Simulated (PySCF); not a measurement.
**Mg₂F₄: relaxation and vibrations of the singlet**

The task is one start of a wider search on Mg₂F₄: the singlet, from a doubly bridged, planar start. It is relaxed, tested by its Hessian and followed downhill if it is a saddle.

Program: PySCF 2.14.0. Level of theory: PBE0, basis Mg def2-TZVP, F def2-TZVP, no relativity, density fitting. These are calculated values, not measurements.

## 1. Starting geometry

6 atoms, charge 0, spin multiplicity 1.

Bond lengths: Mg1–F3 2.152 Å, Mg1–F4 2.152 Å, Mg1–F5 2.030 Å, Mg2–F3 2.152 Å, Mg2–F4 2.152 Å, Mg2–F6 2.030 Å. Angles: F3–Mg1–F4 94.0°, F3–Mg1–F5 133.0°, F4–Mg1–F5 133.0°, F3–Mg2–F4 94.0°, F3–Mg2–F6 133.0°, F4–Mg2–F6 133.0°, Mg1–F3–Mg2 86.0°, Mg1–F4–Mg2 86.0°.

```xyz
6
charge 0 multiplicity 1
Mg    1.4675    0.0000    0.0000
Mg   -1.4675    0.0000    0.0000
F     0.0000    1.5737    0.0000
F     0.0000   -1.5737    0.0000
F     3.4975    0.0000    0.0000
F    -3.4975    0.0000    0.0000
```

## 2. The SCF at the typed geometry

The steps below are one call of a driver around PySCF. For each, scf.py gives the equivalent set-up of the SCF; relaxations use the driver's own optimiser. After this first run the driver tries any further starts and a stability analysis.

File scf.py:

```python
from pyscf import gto, scf, dft
mol = gto.M(atom='''
Mg     1.467500     0.000000     0.000000
Mg    -1.467500     0.000000     0.000000
F      0.000000     1.573700     0.000000
F      0.000000    -1.573700     0.000000
F      3.497500     0.000000     0.000000
F     -3.497500     0.000000     0.000000''',
    basis={'Mg': 'def2-TZVP', 'F': 'def2-TZVP'},
    charge=0, spin=0)
mf = dft.RKS(mol, xc='PBE0')
mf.grids.atom_grid = (50, 194)
aux = {'Mg': 'def2-universal-JKFIT', 'F': 'def2-universal-JKFIT'}
mf = mf.density_fit(auxbasis=aux)
mf.conv_tol = 1e-08
mf.diis_space = 10
mf.max_cycle = 60
mf.init_guess = 'minao'
mf.verbose = 4
mf.kernel()
```

Started as:

```
OMP_NUM_THREADS=4 python axn.py task.json out
```

What it wrote:

```text
init E= -798.915171729877
  HOMO = -0.503219560803807  LUMO = -0.164960317152421  gap/eV = 9.20450
cycle= 1 E= -799.060351223551  delta_E= -0.145  |g|= 1.34  |ddm|= 2.35
  HOMO = -0.147276255237184  LUMO = -0.0934446248751897  gap/eV = 1.46483
cycle= 2 E= -797.562128714041  delta_E=  1.5  |g|= 3.25  |ddm|= 2.56
  HOMO = -0.379786414980719  LUMO = -0.115985629885124  gap/eV = 7.17838
cycle= 3 E= -799.358122419681  delta_E= -1.8  |g|= 0.364  |ddm|=  1.9
  HOMO = -0.336681943466987  LUMO = -0.122905021315368  gap/eV = 5.81717
cycle= 4 E= -799.375500176921  delta_E= -0.0174  |g|= 0.18  |ddm|= 0.253
  HOMO = -0.342153898415845  LUMO = -0.121280680030651  gap/eV = 6.01027
cycle= 5 E= -799.379836100076  delta_E= -0.00434  |g|= 0.0255  |ddm|= 0.068
  HOMO = -0.345317886309051  LUMO = -0.120478718662461  gap/eV = 6.11819
cycle= 6 E= -799.379937685665  delta_E= -0.000102  |g|= 0.00466  |ddm|= 0.0116
  HOMO = -0.345885097913776  LUMO = -0.120211673872099  gap/eV = 6.14089
cycle= 7 E= -799.379940938971  delta_E= -3.25e-06  |g|= 0.000458  |ddm|= 0.00302
  HOMO = -0.345877551457443  LUMO = -0.120216722213662  gap/eV = 6.14054
cycle= 8 E= -799.37994097238  delta_E= -3.34e-08  |g|= 5.03e-05  |ddm|= 0.000282
  HOMO = -0.345870361808804  LUMO = -0.120215921289791  gap/eV = 6.14037
cycle= 9 E= -799.379940972789  delta_E= -4.1e-10  |g|= 1.03e-05  |ddm|= 2.5e-05
  HOMO = -0.345867729060003  LUMO = -0.120215742739923  gap/eV = 6.14030
Extra cycle  E= -799.379940972766  delta_E= 2.36e-11  |g|= 1.68e-05  |ddm|= 1.3e-05
converged SCF energy = -799.379940972766
```

This step, with its further starts and checks, needed 14 s of wall time on 4 threads of Arm Neoverse V1, shared host.

The test of internal stability found no lower closed-shell solution.

## 3. Doubly bridged, planar start, singlet: relaxation

The program finds D2h symmetry in the start, which this walk keeps.

Edit scf.py of step 2 so:

```diff
@@ -18 +17,0 @@
-mf.init_guess = 'minao'
```

Steps of the walk:

| step | energy (Eh) | change (kJ/mol) | largest symmetric gradient (Eh/bohr) |
| --- | --- | --- | --- |
| 0 | -799.379941 | 0.00 | 0.06295 |
| 1 | -799.436477 | -148.43 | 0.04440 |
| 2 | -799.465793 | -225.40 | 0.03724 |
| 3 | -799.468732 | -233.12 | 0.01126 |
| 4 | -799.469667 | -235.58 | 0.00239 |
| 5 | -799.469943 | -236.30 | 0.00174 |
| 6 | -799.469955 | -236.33 | 0.00026 |
| 7 | -799.469955 | -236.33 | 0.00001 |

The walk took 23 s.

End point (D2h, 7 steps, 236.3 kJ/mol gained): Mg–F 1.748 Å (×2), Mg–F 1.897 Å (×4), Mg–Mg 2.858 Å; F–Mg–F 82.2° (×2), F–Mg–F 138.9° (×4), F–Mg–Mg 41.1° (×4), F–Mg–Mg 180.0° (×2), Mg–F–Mg 97.8° (×2).

## 4. Vibrations and properties at this point

The point is checked on the finer grid, and tightened if its gradient asks for it. The Hessian and the dipole derivatives come from central differences of analytic gradients, with steps of 0.02 bohr.

Edit scf.py of step 3 so:

```diff
@@ -3,6 +3,6 @@
-Mg     1.467500     0.000000     0.000000
-Mg    -1.467500     0.000000     0.000000
-F      0.000000     1.573700     0.000000
-F      0.000000    -1.573700     0.000000
-F      3.497500     0.000000     0.000000
-F     -3.497500     0.000000     0.000000''',
+Mg     1.433818     0.000000     0.000000
+Mg    -1.433818    -0.000000     0.000000
+F     -0.000000     1.243400     0.000000
+F      0.000000    -1.243400     0.000000
+F      3.182088     0.000000     0.000000
+F     -3.182088    -0.000000     0.000000''',
@@ -12 +12 @@
-mf.grids.atom_grid = (50, 194)
+mf.grids.atom_grid = (75, 302)
@@ -15 +15 @@
-mf.conv_tol = 1e-08
+mf.conv_tol = 1e-10
```

The driver hands on the density of the step before, so the log starts near convergence.

SCF at the final geometry:

```text
init E= -799.469676121206
  HOMO = -0.367220224589995  LUMO = -0.0700454923433611  gap/eV = 8.08654
cycle= 1 E= -799.469676121177  delta_E= 2.91e-11  |g|= 1.82e-05  |ddm|= 1.25e-05
  HOMO = -0.367225428840126  LUMO = -0.0700457337722113  gap/eV = 8.08667
cycle= 2 E= -799.469676121097  delta_E= 8.05e-11  |g|= 2.98e-05  |ddm|= 2.04e-05
  HOMO = -0.367222155492241  LUMO = -0.0700455941388114  gap/eV = 8.08659
cycle= 3 E= -799.469676121224  delta_E= -1.27e-10  |g|= 6.9e-07  |ddm|= 1.27e-05
  HOMO = -0.36722218177495  LUMO = -0.0700455878373347  gap/eV = 8.08659
cycle= 4 E= -799.469676121224  delta_E= -2.27e-13  |g|= 1.32e-08  |ddm|= 2.79e-07
  HOMO = -0.367222181794264  LUMO = -0.0700455880936985  gap/eV = 8.08659
Extra cycle  E= -799.469676121223  delta_E= 1.59e-12  |g|= 8.52e-09  |ddm|= 9.17e-09
converged SCF energy = -799.469676121223
```

The whole step took 1.7 min.

Geometry: D2h; Mg–F 1.748 Å (×2), Mg–F 1.898 Å (×4), Mg–Mg 2.868 Å; F–Mg–F 81.9° (×2), F–Mg–F 139.1° (×4), F–Mg–Mg 40.9° (×4), F–Mg–Mg 180.0° (×2), Mg–F–Mg 98.1° (×2).

Harmonic modes (main isotopes):

```tsv
symmetry	ω (cm⁻¹)	IR (km/mol)	μ (u)
b3u	47	31.0	19.25
b2u	95	60.5	19.56
b2g	128	0.0	22.77
b3g	136	0.0	21.15
ag	253	0.0	20.67
b3u	260	199	21.46
b3g	433	0.0	20.39
b1u	454	45.4	19.22
ag	484	0.0	19.05
b2u	490	231	21.08
b1u	773	354	21.49
ag	797	0.0	21.70
```

μ is the mass of the mode for normalised Cartesian displacements, not the reduced mass of the usual diatomic formula.

All wavenumbers are real: a minimum.

Properties at this point:

| Property | Result |
| --- | --- |
| Dipole moment | 0.00 D |
| Highest occupied level | -9.99 eV |
| Lowest empty level | -1.91 eV |
| Rotational constants | 0.287, 0.03488, 0.0311 cm⁻¹ |
| Zero-point energy | 26.0 kJ/mol |
| Principal polarisabilities | 25.0, 25.6, 33.5 bohr³ |
| Atomisation energy without zero-point energy | 2214 kJ/mol |
| Principal traceless quadrupole moments about the centre of mass | -34.12, 9.96, 24.16 D Å |
| Entropy at 298.15 K and 1 bar | 363.1 J/(mol K) |
| Heat capacity Cp at 298.15 K | 108.3 J/(mol K) |
| Enthalpy at 298.15 K above 0 K | 23.20 kJ/mol |
| Rotational symmetry number | 4 |

Charges (e) and bond orders:

```
atom  Mulliken  Löwdin  polar tensor  Mayer order to Mg1
 Mg1      1.18    0.61          1.51                   –
 Mg2      1.18    0.61          1.51               -0.06
F3,4     -0.60   -0.24         -0.76                0.36
  F5     -0.58   -0.36         -0.75                0.81
  F6     -0.58   -0.36         -0.75               -0.04
```

Mulliken populations on Mg1: s 4.31, p 6.25, d 0.26.

## 5. Results

| quantity | value |
| --- | --- |
| minimum | singlet, D2h |
| geometry | Mg–F 1.748 Å (×2), Mg–F 1.898 Å (×4), Mg–Mg 2.868 Å; F–Mg–F 81.9° (×2), F–Mg–F 139.1° (×4), F–Mg–Mg 40.9° (×4), F–Mg–Mg 180.0° (×2), Mg–F–Mg 98.1° (×2) |
| wavenumbers (cm⁻¹) | 47 (b3u), 95 (b2u), 128 (b2g), 136 (b3g), 253 (ag), 260 (b3u), 433 (b3g), 454 (b1u), 484 (ag), 490 (b2u), 773 (b1u), 797 (ag) |
| dipole moment | 0.00 D |
| highest occupied, lowest empty level | -9.99, -1.91 eV |
| polar-tensor charge of Mg1 | +1.51 e |
| zero-point energy | 26.0 kJ/mol |
| entropy at 298.15 K | 363.1 J/(mol K) |
| atomisation energy (no zero-point energy) | 2214 kJ/mol |

**Reading.** The molecule stays D2h, as typed, and the end point is a minimum. In the infrared the band at 773 cm⁻¹ (b1u) leads. Mg1 has a polar-tensor charge of +1.5 e (a dipole derivative, not a static charge), yet symmetry cancels the bond dipoles. Only this shape and spin were tried, so other structures or states may lie lower.

The search up to here took 2.3 min.
